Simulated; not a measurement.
# CH5BFN: the cost of one run

Program: an electronic-structure code. Level of theory: RKS B3LYP/def2-SVP. These are calculated values, not measurements.

### Step 1. The starting structure

Bond lengths: B1–C2 1.527 Å, C2–N3 1.450 Å, C2–F4 1.355 Å, B1–H5 1.226 Å, B1–H6 1.222 Å, C2–H7 1.142 Å, N3–H8 1.070 Å, N3–H9 1.110 Å. Angles: B1–C2–N3 109.6°, B1–C2–F4 111.2°, B1–C2–H7 108.6°, N3–C2–F4 110.4°, N3–C2–H7 110.8°, F4–C2–H7 106.2°, C2–B1–H5 121.9°, C2–B1–H6 123.9°, H5–B1–H6 114.2°, C2–N3–H8 106.1°, C2–N3–H9 108.8°, H8–N3–H9 102.0°.

Structure file:

```xyz
9

B    -0.5861    1.0187   -0.4832
C     0.2272   -0.2657   -0.3373
N     0.0124   -0.8304    0.9805
F    -0.1027   -1.1656   -1.2953
H    -0.6072    1.6565   -1.5299
H    -1.3026    1.4744    0.3954
H     1.3302   -0.0181   -0.4981
H     0.5966   -1.7257    1.0193
H     0.5208   -0.1902    1.7314
```

### Step 2. Relaxing end A

input.yaml

```yaml
crystal:
  periodic: [false, false, false]
  atoms:
    - { symbol: B, position_ang: [-0.5861, 1.0187, -0.4832] }
    - { symbol: C, position_ang: [0.2272, -0.2657, -0.3373] }
    - { symbol: "N", position_ang: [0.0124, -0.8304, 0.9805] }
    - { symbol: F, position_ang: [-0.1027, -1.1656, -1.2953] }
    - { symbol: H, position_ang: [-0.6072, 1.6565, -1.5299] }
    - { symbol: H, position_ang: [-1.3026, 1.4744, 0.3954] }
    - { symbol: H, position_ang: [1.3302, -0.0181, -0.4981] }
    - { symbol: H, position_ang: [0.5966, -1.7257, 1.0193] }
    - { symbol: H, position_ang: [0.5208, -0.1902, 1.7314] }
basis:
  gaussian: { orbitals: def2-SVP }
hamiltonian:
  xc: b3lyp
relax:
  f_tol: 0.015
  max_steps: 40
output:
  orbitals: {}
```

Launch:

```bash
$ dft run input.yaml --threads 1 --pin off --max-ram 2048MiB --backend cpu --events-out ev --progress --plain --runs-dir out
```

What time and memory should one allow on 1 thread of an Arm CPU, shared host?

About 1.9 min, with a peak of 0.15 GiB.
